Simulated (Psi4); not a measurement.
# RbBr (SMILES [Br][Rb]) at HSE06/def2-TZVP (core potential)

What is the energy change on altering one bond length of RbBr at HSE06/def2-TZVP (core potential)? 

Program for the calculation: Psi4 1.11.

1 further run of the same task is left out (it didn't finish).

## (1) The molecule

RbBr has 2 atoms, charge 0, and is taken as a singlet. As SMILES, `[Br][Rb]`. The bond length is the measured one.

Bond lengths: Br1–Rb2 2.945 Å.

## (2) Energy and forces at HSE06/def2-TZVP (core potential)

Contents of job.py:

```python
import psi4

psi4.set_memory(1600000000)
psi4.set_num_threads(1)
psi4.core.set_output_file('output.dat', False)

geom = psi4.geometry("""
Br     0.000000     0.000000     0.000000
Rb     0.000000     0.000000     2.944744
units angstrom
symmetry c1
""")

psi4.set_options({
    'basis': 'def2-TZVP',
    'puream': True,
    'e_convergence': 1e-09,
    'd_convergence': 1e-08,
    'scf_type': 'pk',
    'dft_radial_points': 99,
    'dft_spherical_points': 590,
})

energy_value, wavefunction = psi4.gradient('HSE06', return_wfn=True)
print('gradient / Eh bohr^-1')
print(energy_value.np.round(6))
print(f'energy = {wavefunction.energy():.10f} Eh')
```

Launch:

```sh
$ python job.py
```

output.dat:

```text
[...]
    !!!  WARNING: ECP capability is in beta. Please check occupations closely.  !!!
[...]
  Running in c1 symmetry.
[...]
  Nuclear repulsion =   56.606218184348116
[...]
  Multiplicity = 1
[...]
  Nalpha       = 22
  Nbeta        = 22
[...]
    Number of basis functions: 81
[...]
   @RKS iter   1: -2597.55627675408778   -1.63832e+00   1.98228e-02 DIIS/ADIIS
[...]
   @RKS iter  11: -2598.01555458507028    3.80169e-10   7.14096e-09 DIIS
[...]
    Orbital Energies [Eh]
    ---------------------
    Doubly Occupied:
       1A   -483.121844     2A    -62.514872     3A    -56.277846
       4A    -56.277781     5A    -56.277781     6A     -8.638274
       7A     -6.439164     8A     -6.438790     9A     -6.438790
      10A     -2.523500    11A     -2.523340    12A     -2.523340
      13A     -2.523013    14A     -2.523005    15A     -1.288712
      16A     -0.664238    17A     -0.650991    18A     -0.650991
      19A     -0.620136    20A     -0.202815    21A     -0.195175
      22A     -0.195175
[...]
  @RKS Final Energy: -2598.01555458507028
   => Energetics <=
    Nuclear Repulsion Energy =             56.6062181843481156
    One-Electron Energy =               -3739.4213786181367141
    Two-Electron Energy =                1157.0299124633893371
    DFT Exchange-Correlation Energy =     -72.2303066146716901
    Empirical Dispersion Energy =           0.0000000000000000
    VV10 Nonlocal Energy =                  0.0000000000000000
    Total Energy =                      -2598.0155545850711860
[...]
 Multipole Moments:
 ------------------------------------------------------------------------------------
     Multipole            Electronic (a.u.)      Nuclear  (a.u.)        Total (a.u.)
 ------------------------------------------------------------------------------------
 L = 1.  Multiply by 2.5417464519 to convert [e a0] to [Debye]
 Dipole X            :         -0.0000000            0.0000000           -0.0000000
 Dipole Y            :         -0.0000001            0.0000000           -0.0000001
 Dipole Z            :         81.1235849          -76.8205798            4.3030052
 Magnitude           :                                                    4.3030052
[...]
  -Total Gradient:
     Atom            X                  Y                   Z
    ------   -----------------  -----------------  -----------------
       1        0.000000000489     0.000000000516     0.008142784564
       2       -0.000000225727    -0.000000626136    -0.008189161652
[...]
```

Standard output:

```text
gradient / Eh bohr^-1
[[ 0.000e+00  0.000e+00  8.143e-03]
 [-0.000e+00 -1.000e-06 -8.189e-03]]
energy = -2598.0155545851 Eh
```

It took 12 s on 1 thread of AMD EPYC 9R45 (Zen 5), shared host; peak memory 0.56 GiB.

## (3) The distorted shape at the same level

Contents of input.in:

```
memory 1.6 GB

molecule geom {
  0 1
  Br
  Rb 1 R2

  R2 = 3.3865
  units angstrom
  symmetry c1
}

set {
  basis def2-TZVP
  puream true
  e_convergence 1e-09
  d_convergence 1e-08
  scf_type pk
  dft_radial_points 99
  dft_spherical_points 590
}

gradient('hse06')
print_variables()
```

Launch:

```sh
$ psi4 input.in input.out -n 1
```

input.out:

```text
[...]
    !!!  WARNING: ECP capability is in beta. Please check occupations closely.  !!!
[...]
  Running in c1 symmetry.
[...]
  Nuclear repulsion =   49.222153066897981
[...]
  Multiplicity = 1
[...]
  Nalpha       = 22
  Nbeta        = 22
[...]
    Number of basis functions: 81
[...]
   @RKS iter   1: -2597.54079483665782   -1.68650e+00   1.98754e-02 DIIS/ADIIS
[...]
   @RKS iter  13: -2598.00879684920301    4.59295e-11   2.05719e-09 DIIS
[...]
    Orbital Energies [Eh]
    ---------------------
    Doubly Occupied:
       1A   -483.110237     2A    -62.502866     3A    -56.266121
       4A    -56.265704     5A    -56.265704     6A     -8.625925
       7A     -6.427393     8A     -6.426119     9A     -6.426119
      10A     -2.511547    11A     -2.511182    12A     -2.511182
      13A     -2.510126    14A     -2.510119    15A     -1.310972
      16A     -0.672323    17A     -0.672323    18A     -0.667310
      19A     -0.620893    20A     -0.189641    21A     -0.178749
      22A     -0.178749
[...]
  @RKS Final Energy: -2598.00879684920301
   => Energetics <=
    Nuclear Repulsion Energy =             49.2221530668979810
    One-Electron Energy =               -3724.9512295332374379
    Two-Electron Energy =                1149.9280368247341357
    DFT Exchange-Correlation Energy =     -72.2077572075978509
    Empirical Dispersion Energy =           0.0000000000000000
    VV10 Nonlocal Energy =                  0.0000000000000000
    Total Energy =                      -2598.0087968492030086
[...]
 Multipole Moments:
 ------------------------------------------------------------------------------------
     Multipole            Electronic (a.u.)      Nuclear  (a.u.)        Total (a.u.)
 ------------------------------------------------------------------------------------
 L = 1.  Multiply by 2.5417464519 to convert [e a0] to [Debye]
 Dipole X            :          0.0000000            0.0000000            0.0000000
 Dipole Y            :         -0.0000000            0.0000000           -0.0000000
 Dipole Z            :         93.5029447          -88.3448250            5.1581197
 Magnitude           :                                                    5.1581197
[...]
  -Total Gradient:
     Atom            X                  Y                   Z
    ------   -----------------  -----------------  -----------------
       1       -0.000000000048    -0.000000000014    -0.016255105294
       2        0.000000971454     0.000000684008     0.016232737503
[...]
```

It took 13 s on 1 thread of AMD EPYC 9R45 (Zen 5), shared host; peak memory 0.56 GiB.

## (4) Outcome

At HSE06/def2-TZVP (core potential):

```
                                                           quantity           value
                                          first shape: total energy  -2598.01555 Eh
                                         first shape: dipole moment         10.94 D
                                           first shape: HOMO energy        -5.31 eV
                                           first shape: LUMO energy        -1.68 eV
                                         first shape: HOMO–LUMO gap         3.63 eV
                              first shape: largest force on an atom      0.421 eV/Å
                                      distorted shape: total energy  -2598.00880 Eh
                                     distorted shape: dipole moment         13.11 D
                                       distorted shape: HOMO energy        -4.86 eV
                                       distorted shape: LUMO energy        -1.98 eV
                                     distorted shape: HOMO–LUMO gap         2.88 eV
                          distorted shape: largest force on an atom      0.836 eV/Å
energy change with the Br1–Rb2 bond stretched from 2.945 to 3.386 Å        0.184 eV
```

**Reading.** With the Br1–Rb2 bond stretched from 2.945 to 3.386 Å the energy rises by 0.18 eV (4.2 kcal/mol). The first shape isn't relaxed at this level, so the change isn't measured from a minimum. The largest force (first shape) is 0.42 eV/Å: the shape isn't a stationary point for this species at this level.
